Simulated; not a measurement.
# Be started in the widest void in zincblende InP, 65 atoms, charge +2

How high is the barrier for this jump? The start is relaxed, a band joins it to the far end, and PBEsol and HSE06 are the levels used.

Program: unnamed code, PAW, plane waves. These are calculated values, not measurements.

## Step 1: The starting cell

65 atoms (32 In, 32 P, 1 Be); a = 11.756 Å, b = 11.756 Å, c = 11.756 Å, α = 90.00°, β = 90.00°, γ = 90.00°. All atoms were shaken off their sites by about 0.02 Å along each axis. Defect site 1: (0.375, 0.375, 0.375).

The runs, in order: (2) PBEsol relaxation at the single k point (¼, ¼, ¼), on 1 × NVIDIA GB200 with 8 threads of Arm Neoverse-V2; (3) HSE06 single point at the single k point (¼, ¼, ¼), on 1 × NVIDIA GB200 with 8 threads of Arm Neoverse-V2; (4) PBEsol band at the single k point (¼, ¼, ¼), on 1 × NVIDIA GB200 with 8 threads of Arm Neoverse-V2; (5) HSE06 single point at the single k point (¼, ¼, ¼), on 1 × NVIDIA GB200 with 8 threads of Arm Neoverse-V2.

## Step 2: PBEsol relaxation in the fixed cell

File in.yaml:

```yaml
crystal:
  lattice:
    - [11.756020, 0.000000, 0.000000]
    - [0.000000, 11.756020, 0.000000]
    - [0.000000, 0.000000, 11.756020]
  atoms:
    - { symbol: In, position: [0.999666, 0.000481, 0.999236] }
    - { symbol: In, position: [0.001256, 0.998658, 0.499839] }
    - { symbol: In, position: [0.999676, 0.496847, 0.999400] }
    - { symbol: In, position: [0.000550, 0.500856, 0.502163] }
    - { symbol: In, position: [0.502144, 0.995760, 0.002155] }
    - { symbol: In, position: [0.501475, 0.000267, 0.503444] }
    - { symbol: In, position: [0.500948, 0.499168, 0.002737] }
    - { symbol: In, position: [0.499810, 0.502602, 0.499651] }
    - { symbol: In, position: [0.249748, 0.250746, 0.001535] }
    - { symbol: In, position: [0.247383, 0.252007, 0.496593] }
    - { symbol: In, position: [0.248453, 0.747390, 0.000901] }
    - { symbol: In, position: [0.250075, 0.751598, 0.500305] }
    - { symbol: In, position: [0.747812, 0.249597, 0.999511] }
    - { symbol: In, position: [0.748455, 0.250826, 0.499560] }
    - { symbol: In, position: [0.747962, 0.750097, 0.000357] }
    - { symbol: In, position: [0.749970, 0.750584, 0.497910] }
    - { symbol: In, position: [0.253183, 0.001481, 0.248515] }
    - { symbol: In, position: [0.250559, 0.999800, 0.752998] }
    - { symbol: In, position: [0.250740, 0.498858, 0.249536] }
    - { symbol: In, position: [0.252195, 0.500266, 0.751127] }
    - { symbol: In, position: [0.748211, 0.999365, 0.251379] }
    - { symbol: In, position: [0.751643, 0.001494, 0.749135] }
    - { symbol: In, position: [0.749149, 0.499666, 0.248863] }
    - { symbol: In, position: [0.751463, 0.500550, 0.753829] }
    - { symbol: In, position: [0.999693, 0.249826, 0.249965] }
    - { symbol: In, position: [0.001897, 0.248622, 0.749231] }
    - { symbol: In, position: [0.000876, 0.750973, 0.253807] }
    - { symbol: In, position: [0.000979, 0.748893, 0.747854] }
    - { symbol: In, position: [0.501681, 0.251226, 0.252676] }
    - { symbol: In, position: [0.502956, 0.251198, 0.751495] }
    - { symbol: In, position: [0.499110, 0.749699, 0.249605] }
    - { symbol: In, position: [0.502352, 0.751223, 0.750719] }
    - { symbol: P, position: [0.127203, 0.127920, 0.126153] }
    - { symbol: P, position: [0.125400, 0.122290, 0.627001] }
    - { symbol: P, position: [0.126361, 0.625662, 0.127372] }
    - { symbol: P, position: [0.124483, 0.624742, 0.625370] }
    - { symbol: P, position: [0.623849, 0.126829, 0.130310] }
    - { symbol: P, position: [0.621676, 0.126076, 0.625954] }
    - { symbol: P, position: [0.626075, 0.624543, 0.124705] }
    - { symbol: P, position: [0.625963, 0.623078, 0.627026] }
    - { symbol: P, position: [0.374745, 0.372836, 0.122325] }
    - { symbol: P, position: [0.375310, 0.374565, 0.625780] }
    - { symbol: P, position: [0.373421, 0.875626, 0.125461] }
    - { symbol: P, position: [0.374335, 0.874034, 0.627680] }
    - { symbol: P, position: [0.876158, 0.376805, 0.126583] }
    - { symbol: P, position: [0.877340, 0.374818, 0.625793] }
    - { symbol: P, position: [0.873009, 0.874234, 0.125125] }
    - { symbol: P, position: [0.874072, 0.876265, 0.624275] }
    - { symbol: P, position: [0.375345, 0.123788, 0.376231] }
    - { symbol: P, position: [0.377033, 0.123181, 0.874012] }
    - { symbol: P, position: [0.374521, 0.622020, 0.374975] }
    - { symbol: P, position: [0.372468, 0.620209, 0.875137] }
    - { symbol: P, position: [0.873977, 0.123412, 0.372629] }
    - { symbol: P, position: [0.872559, 0.122390, 0.870086] }
    - { symbol: P, position: [0.873106, 0.623833, 0.374776] }
    - { symbol: P, position: [0.876410, 0.626857, 0.875797] }
    - { symbol: P, position: [0.124095, 0.378844, 0.373607] }
    - { symbol: P, position: [0.125237, 0.374487, 0.874351] }
    - { symbol: P, position: [0.123596, 0.875733, 0.375782] }
    - { symbol: P, position: [0.125582, 0.873206, 0.873393] }
    - { symbol: P, position: [0.623424, 0.374582, 0.375682] }
    - { symbol: P, position: [0.624933, 0.377476, 0.874935] }
    - { symbol: P, position: [0.627480, 0.874300, 0.377166] }
    - { symbol: P, position: [0.624418, 0.874239, 0.871139] }
    - { symbol: Be, position: [0.376709, 0.374324, 0.374403] }
  symmetry: { detect: false }
kpoints:
  mp_grid: { grid: [1, 1, 1], shift: [0.25, 0.25, 0.25] }
hamiltonian:
  xc: pbesol
total_charge: 2
scf:
  occupations: { method: fermi_dirac, width: 0.01 }
relax:
  f_tol: 0.03
  max_steps: 80
  escape_saddle: false
  adjacent_minimum: "off"
output:
  forces: true
  eigenvalues: true
  populations: true
  charged_corrections: { epsilon: 12.5 }
```

On the command line:

```console
$ dft run in.yaml --threads 8 --pin off --max-ram 118750MiB --runs-dir r --events-out ev --progress --plain --backend cuda --devices 0, --max-vram 170GiB
```

Only the run's report was kept, not its log:

| item | value |
| --- | --- |
| plane waves | 31559 |
| k points | 1 |
| bands | 353 |
| electrons | 576 |
| SCF iterations of the last step | 6 |
| free energy (eV) | -200611.4337 |
| E at zero smearing (eV) | -200611.4337 |
| Fermi energy (eV) | 7.334 |
| largest force (eV/Å) | 0.034 on atom 49 |
| monopole term (eV) | 0.556 |

It took 11 s on 1 × NVIDIA GB200 with 8 threads of Arm Neoverse-V2, shared host; peak host memory 2 GiB.

The walk:

| accepted step | energy change (eV) | largest force component (eV/Å) | SCF cycles |
| --- | --- | --- | --- |
| 1 | 0.000 | 1.051 | 7 |
| 2 | -0.833 | 0.315 | 6 |
| 3 | -0.912 | 0.086 | 6 |
| 4 | -0.927 | 0.149 | 7 |
| 5 | -0.971 | 0.261 | 6 |
| 6 | -1.112 | 0.389 | 4 |
| 7 | -1.293 | 0.541 | 4 |
| 8 | -1.497 | 0.621 | 4 |
| 9 | -1.718 | 0.664 | 5 |
| 10 | -1.928 | 0.600 | 5 |
| 11 | -2.112 | 0.399 | 5 |
| 12 | -2.228 | 0.211 | 5 |
| 13 | -2.289 | 0.130 | 6 |
| 14 | -2.300 | 0.051 | 5 |
| 15 | -2.301 | 0.025 | 6 |

Largest shifts, less the median shift:

| atom | shift (Å) | dx | dy | dz |
| --- | --- | --- | --- | --- |
| Be65 | 1.926 | 1.114 | -1.082 | 1.139 |
| In29 | 0.241 | -0.015 | -0.022 | -0.240 |
| In10 | 0.188 | -0.179 | -0.031 | 0.050 |
| P49 | 0.187 | 0.089 | 0.143 | 0.080 |
| In8 | 0.185 | 0.008 | 0.184 | 0.014 |
| P42 | 0.178 | 0.070 | -0.084 | -0.141 |
| P61 | 0.158 | -0.114 | -0.087 | 0.067 |
| P37 | 0.136 | 0.047 | -0.071 | -0.105 |

Neighbours of the placed atom Be65, before and after:

| atom | before (Å) | after (Å) | own shift (Å) |
| --- | --- | --- | --- |
| P61 | 2.900 | 2.216 | 0.157 |
| P42 | 2.955 | 2.221 | 0.180 |
| P49 | 2.945 | 2.262 | 0.186 |
| In8 | 2.557 | 2.817 | 0.198 |
| In29 | 2.510 | 2.857 | 0.257 |
| In10 | 2.538 | 2.861 | 0.197 |
| P38 | 5.055 | 3.216 | 0.069 |
| In14 | 4.834 | 3.356 | 0.063 |

At the single k point (¼, ¼, ¼) the filled levels end at 6.627 eV and the empty ones begin at 8.034 eV, a spacing of 1.41 eV.

## Step 3: HSE06 on the final geometry

File in.yaml:

```yaml
crystal:
  lattice:
    - [11.756020, 0.000000, 0.000000]
    - [0.000000, 11.756020, 0.000000]
    - [0.000000, 0.000000, 11.756020]
  atoms:
    - { symbol: In, position: [0.000285, 0.999827, 0.000526] }
    - { symbol: In, position: [0.996038, 0.000447, 0.498548] }
    - { symbol: In, position: [0.999192, 0.501490, 0.999348] }
    - { symbol: In, position: [0.996895, 0.502007, 0.499175] }
    - { symbol: In, position: [0.498219, 0.000391, 0.996359] }
    - { symbol: In, position: [0.502484, 0.998376, 0.502753] }
    - { symbol: In, position: [0.498974, 0.501944, 0.997056] }
    - { symbol: In, position: [0.499285, 0.519478, 0.499524] }
    - { symbol: In, position: [0.247472, 0.250858, 0.996383] }
    - { symbol: In, position: [0.230962, 0.250543, 0.499591] }
    - { symbol: In, position: [0.248261, 0.750949, 0.999599] }
    - { symbol: In, position: [0.247678, 0.753716, 0.498826] }
    - { symbol: In, position: [0.749263, 0.250992, 0.997124] }
    - { symbol: In, position: [0.751575, 0.247932, 0.502820] }
    - { symbol: In, position: [0.749813, 0.749401, 0.001031] }
    - { symbol: In, position: [0.749486, 0.753670, 0.499415] }
    - { symbol: In, position: [0.248535, 0.003301, 0.248472] }
    - { symbol: In, position: [0.249192, 0.999717, 0.750050] }
    - { symbol: In, position: [0.248579, 0.501095, 0.248880] }
    - { symbol: In, position: [0.248225, 0.503120, 0.748706] }
    - { symbol: In, position: [0.749812, 0.999678, 0.249511] }
    - { symbol: In, position: [0.752580, 0.997730, 0.752704] }
    - { symbol: In, position: [0.748615, 0.503100, 0.248190] }
    - { symbol: In, position: [0.750594, 0.500675, 0.750864] }
    - { symbol: In, position: [0.996249, 0.250880, 0.247781] }
    - { symbol: In, position: [0.996846, 0.250952, 0.749567] }
    - { symbol: In, position: [0.999370, 0.750998, 0.248602] }
    - { symbol: In, position: [0.000840, 0.749379, 0.750124] }
    - { symbol: In, position: [0.499218, 0.250580, 0.230973] }
    - { symbol: In, position: [0.502442, 0.247981, 0.751806] }
    - { symbol: In, position: [0.498672, 0.753635, 0.248026] }
    - { symbol: In, position: [0.499123, 0.753664, 0.749816] }
    - { symbol: P, position: [0.124218, 0.128027, 0.124462] }
    - { symbol: P, position: [0.119712, 0.122011, 0.626871] }
    - { symbol: P, position: [0.124014, 0.625484, 0.124312] }
    - { symbol: P, position: [0.124790, 0.625169, 0.621669] }
    - { symbol: P, position: [0.626628, 0.121977, 0.120046] }
    - { symbol: P, position: [0.626728, 0.123207, 0.627042] }
    - { symbol: P, position: [0.621394, 0.625077, 0.125050] }
    - { symbol: P, position: [0.627567, 0.629468, 0.627827] }
    - { symbol: P, position: [0.370538, 0.378354, 0.119507] }
    - { symbol: P, position: [0.380009, 0.368595, 0.612533] }
    - { symbol: P, position: [0.373899, 0.878268, 0.123940] }
    - { symbol: P, position: [0.373230, 0.876311, 0.623749] }
    - { symbol: P, position: [0.871371, 0.375737, 0.124047] }
    - { symbol: P, position: [0.873375, 0.376664, 0.624062] }
    - { symbol: P, position: [0.874142, 0.875427, 0.124456] }
    - { symbol: P, position: [0.875632, 0.874325, 0.625122] }
    - { symbol: P, position: [0.381738, 0.137154, 0.381784] }
    - { symbol: P, position: [0.373012, 0.126118, 0.872890] }
    - { symbol: P, position: [0.370654, 0.630328, 0.370890] }
    - { symbol: P, position: [0.374572, 0.626447, 0.872302] }
    - { symbol: P, position: [0.872587, 0.126197, 0.373245] }
    - { symbol: P, position: [0.875356, 0.125303, 0.875692] }
    - { symbol: P, position: [0.871889, 0.626386, 0.374857] }
    - { symbol: P, position: [0.874448, 0.625854, 0.874723] }
    - { symbol: P, position: [0.119290, 0.378293, 0.370884] }
    - { symbol: P, position: [0.123852, 0.375859, 0.871483] }
    - { symbol: P, position: [0.123765, 0.878612, 0.374024] }
    - { symbol: P, position: [0.124194, 0.875440, 0.874428] }
    - { symbol: P, position: [0.612468, 0.368393, 0.380064] }
    - { symbol: P, position: [0.623869, 0.376601, 0.873619] }
    - { symbol: P, position: [0.623532, 0.876311, 0.373504] }
    - { symbol: P, position: [0.624876, 0.874464, 0.875816] }
    - { symbol: Be, position: [0.470238, 0.283465, 0.469997] }
  symmetry: { detect: false }
kpoints:
  mp_grid: { grid: [1, 1, 1], shift: [0.25, 0.25, 0.25] }
hamiltonian:
  xc: hse06
total_charge: 2
scf:
  occupations: { method: fermi_dirac, width: 0.01 }
output:
  forces: true
  eigenvalues: true
  populations: true
  charged_corrections: { epsilon: 12.5 }
  eigenstates: { kpoints: [[0.25, 0.25, 0.25]], e_range: [-6.0, 6.0], localisation: true }
```

On the command line:

```console
$ dft run in.yaml --threads 8 --pin off --max-ram 118750MiB --runs-dir r --events-out ev --progress --plain --backend cuda --devices 0, --max-vram 170GiB
```

The log of the run:

```text
Pseudopotentials: kind: paw
Functional definition: HSE06
  parameter a = 0.25
  parameter omega = 0.11/bohr
  exchange = pbe_x - a*pbe_x_sr(omega) + a*exact_x_sr(omega)
  correlation = pbe_c
Crystal: 65 atoms, lattice volume = 1624.729 Å³
Basis set: ecut = 420 eV, 31559 PW (Γ), exchange–correlation on 160×160×160 points (8 copies of the dense FFT grid, shifted against one another)
Bands: 353, of which v1, the nominal top of the filled ones, is band 288 counted from 1 (287 counted from 0)
Symmetry: 1 space group operations
k-points: 1
Non-local potential: In, projectors of the file, l = 0: 2, l = 1: 2, l = 2: 2, l = 3: 2
Non-local potential: P, projectors of the file, l = 0: 2, l = 1: 2, l = 2: 2
Non-local potential: Be, projectors of the file, l = 0: 2, l = 1: 2, l = 2: 1
PAW form: soft (Blöchl's): semilocal exchange-correlation on the pseudo side does not see the compensation charge
PAW frozen core: In, regenerated for the run's functional, and the local potential with it (the file was generated under x = pbe(κ = 0.804, μ = 0.2195149727645171), c = pbe(β = 0.06672455060314922))
PAW frozen core: P, regenerated for the run's functional, and the local potential with it (the file was generated under x = pbe(κ = 0.804, μ = 0.2195149727645171), c = pbe(β = 0.06672455060314922))
PAW frozen core: Be, regenerated for the run's functional, and the local potential with it (the file was generated under x = pbe(κ = 0.804, μ = 0.2195149727645171), c = pbe(β = 0.06672455060314922))
PAW one-centre angular grid: In, 590 points (default); XC on 64 Gauss nodes
PAW one-centre angular grid: P, 110 points (default); XC on 64 Gauss nodes
PAW one-centre angular grid: Be, 110 points (default); XC on 64 Gauss nodes
Initial density: superposition of atomic densities (neutral atoms scaled as one to the charged cell's electrons: chi_scale 0, normalization atom), corrected by the library's trained network
Initial wavefunctions: pseudopotential atomic-orbital guess
Functional: x = pbe(κ = 0.804, μ = 0.2195149727645171), c = pbe(β = 0.06672455060314922), warm-up for x = pbe(κ = 0.804, μ = 0.2195149727645171) + 0.25 (exact − pbe) at short range (hse, ω = 0.20786987370883472 Å⁻¹), c = pbe(β = 0.06672455060314922); HSE06 as pw.x's `hse` composes it (authors' and Libxc's form: `xc: wpbeh`)
SCF iter   1: F=—  HF=-203434.408107 eV  |F-HF|=—  |Δ(HF+E_count)|=         —  Δρ=8.31e-3  dr2=1.42e0  ethr=1.77e-3  ⟨swp⟩=20.0  Hψ=1980  notcnv=1
preconditioner: auto → none  [insulator: Δε(μ)=1.472 eV  Ē_g=13.439 eV  σ=0.010 eV  W_gap=1.00  n_scr=340 (ndim 8)  ℏωp=22.1 eV  f_vac=0.019  D(μ)=0.00/eV (n_scr^D=0)]
iter 2 solved again at ethr=1.31e-5 eV; its pass at ethr=2.47e-4 eV (dr2=7.52e-2 eV) is discarded
SCF iter   2: F=—  HF=-203433.910158 eV  |F-HF|=—  |Δ(HF+E_count)|=   4.98e-1  Δρ=1.77e-3  dr2=7.77e-2  ethr=1.31e-5  ⟨swp⟩=5.0  Hψ=2008  notcnv=0  defer=24
[... 4 lines left out ...]
SCF 1 stopped early in 6 iterations: F = -203433.884421 eV  dr2 = 1.07e-4
Initial density: handed on by an earlier stage of this run
Initial wavefunctions: those handed on with the density
Functional: x = pbe(κ = 0.804, μ = 0.2195149727645171) + 0.25 (exact − pbe) at short range (hse, ω = 0.20786987370883472 Å⁻¹), c = pbe(β = 0.06672455060314922); HSE06 as pw.x's `hse` composes it (authors' and Libxc's form: `xc: wpbeh`)
[... 1 line left out ...]
Frozen-core exchange: fock
[... 9 lines left out ...]
SCF 2 stopped early in 8 iterations: F = -203578.697335 eV  dr2 = 4.18e-5
  Residual-converged pass: ⟨swp⟩=5.0  Hψ=1153  notcnv=0  max |occ|·‖R‖ = 6.2e-6 eV (tolerance 6.7e-6 eV)  dr2=4.00e-5  dr2_onsite=1.83e-6  max |Δocc| = 0.0e0
hybrid outer 1: dexx = +2.104e-1 eV, tail = 2.72e-4 eV
[... 4 lines left out ...]
SCF iter   4: F=—  HF=-203578.691848 eV  |F-HF|=—  |Δ(HF+E_count)|=   7.26e-7  Δρ=2.41e-6  dr2=2.46e-7  ethr=5.77e-10  ⟨swp⟩=6.0  Hψ=763  notcnv=0  defer=2
SCF iter   5: F=—  HF=-203578.691848 eV  |F-HF|=—  |Δ(HF+E_count)|=   1.80e-7  Δρ=1.77e-6  dr2=9.70e-8  ethr=3.81e-11  ⟨swp⟩=8.0  Hψ=1110  notcnv=0  defer=21
[... 53 lines left out ...]
  atom  22  In    -0.00013182    -0.00420585     0.00584405
  atom  23  In     0.02671284     0.02361220    -0.02894459
  atom  24  In    -0.00341817    -0.00058360    -0.00851694
  atom  25  In    -0.00781333    -0.01034869     0.00118433
  atom  26  In    -0.00601098    -0.00530566    -0.00211414
  atom  27  In    -0.00558006     0.00633864     0.00283337
  atom  28  In    -0.01383077     0.00836500    -0.00253790
  atom  29  In     0.01481346    -0.03179829    -0.02202433
  atom  30  In    -0.00160150    -0.01202256     0.02918336
  atom  31  In     0.00085026     0.00345104    -0.00346977
  atom  32  In     0.00118795     0.00517881    -0.00465094
  atom  33  P      0.01653725     0.00446127     0.01147339
  atom  34  P      0.03040428     0.03945136    -0.01707802
  atom  35  P      0.00088067     0.00386429     0.00131484
  atom  36  P      0.01241843    -0.00665310     0.00177320
  atom  37  P     -0.02040185     0.03773735     0.01896408
  atom  38  P      0.00294630     0.00660418     0.00143850
  atom  39  P      0.00453288     0.00015686     0.00349848
  atom  40  P     -0.03253858    -0.02168951    -0.02708154
  atom  41  P      0.01990211    -0.00737377     0.01479383
  atom  42  P      0.05708363    -0.02653080    -0.05520971
  atom  43  P     -0.01279315     0.02191151     0.01735195
  atom  44  P      0.01545526     0.00233845     0.00617966
  atom  45  P     -0.00877831     0.01733246     0.00802803
  atom  46  P     -0.00025226    -0.01003856     0.00044212
  atom  47  P      0.00936048    -0.00697291     0.00850517
  atom  48  P     -0.00518245     0.00311458    -0.00841228
  atom  49  P      0.00593547     0.07785968     0.02290889
  atom  50  P      0.00952563     0.00905399     0.00166902
  atom  51  P      0.01866781    -0.01995801     0.02346517
  atom  52  P     -0.00392161    -0.01787877    -0.01561925
  atom  53  P      0.00790861     0.00220993     0.01510918
  atom  54  P      0.00744645     0.01090360    -0.00005256
  atom  55  P     -0.00082798    -0.01138812    -0.00982512
  atom  56  P      0.00646698    -0.00786051     0.00473220
  atom  57  P      0.02507581    -0.00715344     0.02184012
  atom  58  P      0.01366855     0.01092454    -0.01188222
  atom  59  P      0.01705328     0.00676877    -0.00955539
  atom  60  P      0.01048196    -0.00597365     0.00683149
  atom  61  P     -0.06241677    -0.00249625     0.06004118
  atom  62  P     -0.00858483    -0.00723647    -0.00480448
  atom  63  P      0.00144528     0.00314382     0.01903428
  atom  64  P     -0.00677055    -0.00426604    -0.00414001
  atom  65  Be    -0.03206375     0.00184670    -0.01789807
  max |Σ_I F_I| component: 2.32e-4 eV/Å
--- Charged-cell corrections in eV (Makov–Payne, q = +2.000 e, ε = 12.500) ---
  F (periodic)     = -203578.691848  (uncorrected; the corrections below are reported, never added to it)
  E_corr1          = +0.556053  (monopole, q²α_M/2εL)
  F Makov-Payne    = -203578.135795  (F + E_corr1; no measured alignment; for a localised charge, not one spread in a band: unchecked)
--- Band table (eV) ---
[... 1 line left out ...]
--- Löwdin populations: 65 sites ---
  site symbol       q [e]
     0     In     12.6245
     1     In     12.6292
     2     In     12.6242
     3     In     12.6288
     4     In     12.6292
     5     In     12.6532
     6     In     12.6288
     7     In     12.6738
     8     In     12.6284
     9     In     12.6628
    10     In     12.6233
    11     In     12.6291
    12     In     12.6289
    13     In     12.6574
    14     In     12.6251
    15     In     12.6295
    16     In     12.5772
    17     In     12.6245
    18     In     12.6258
    19     In     12.5733
    20     In     12.6244
    21     In     12.6212
    22     In     12.5731
    23     In     12.6246
    24     In     12.6281
    25     In     12.6291
    26     In     12.6234
    27     In     12.6250
    28     In     12.6632
    29     In     12.6570
    30     In     12.6289
    31     In     12.6296
    32      P      5.2796
    33      P      5.2736
    34      P      5.2814
    35      P      5.2793
    36      P      5.2737
    37      P      5.3192
    38      P      5.2794
    39      P      5.2727
    40      P      5.2802
    41      P      5.5211
    42      P      5.2777
    43      P      5.2794
    44      P      5.2783
    45      P      5.2791
    46      P      5.2822
    47      P      5.2797
    48      P      5.5082
    49      P      5.2792
    50      P      5.2801
    51      P      5.2780
    52      P      5.2793
    53      P      5.2789
    54      P      5.2781
    55      P      5.2814
    56      P      5.2802
    57      P      5.2784
    58      P      5.2779
    59      P      5.2821
    60      P      5.5230
    61      P      5.2790
    62      P      5.2793
    63      P      5.2798
    64     Be      0.5294
  spilling = 0.002927 (of n_electrons = 576.000000)
```

Run time: 27 s. Hardware: 1 × NVIDIA GB200 with 8 threads of Arm Neoverse-V2, shared host; peak host memory 4.9 GiB.

Spacing of the frontier levels at the single k point (¼, ¼, ¼): 2.19 eV (6.288 to 8.473 eV).

The states next to the gap (eigenstates.tsv), from the top filled level:

| level (eV) | spin | filling | atoms sharing it | main element | its share | largest atom |
| --- | --- | --- | --- | --- | --- | --- |
| -0.45 | both | 2.00 | 39.6 | P | 0.76 | – |
| -0.44 | both | 2.00 | 41.8 | P | 0.76 | – |
| -0.40 | both | 2.00 | 42.5 | P | 0.76 | – |
| 0.00 | both | 2.00 | 46.5 | P | 0.79 | – |
| 0.00 | both | 2.00 | 47.5 | P | 0.79 | – |
| 2.19 | both | 0.00 | 19.1 | In | 0.43 | Be65 (0.17) |
| 2.51 | both | 0.00 | 55.0 | In | 0.49 | – |
| 2.66 | both | 0.00 | 45.6 | In | 0.49 | – |

The largest force by HSE06 is only 0.09 eV/Å (on P61), so the positions lie close to this level's own in this cell.

[end of part 1 of 3]
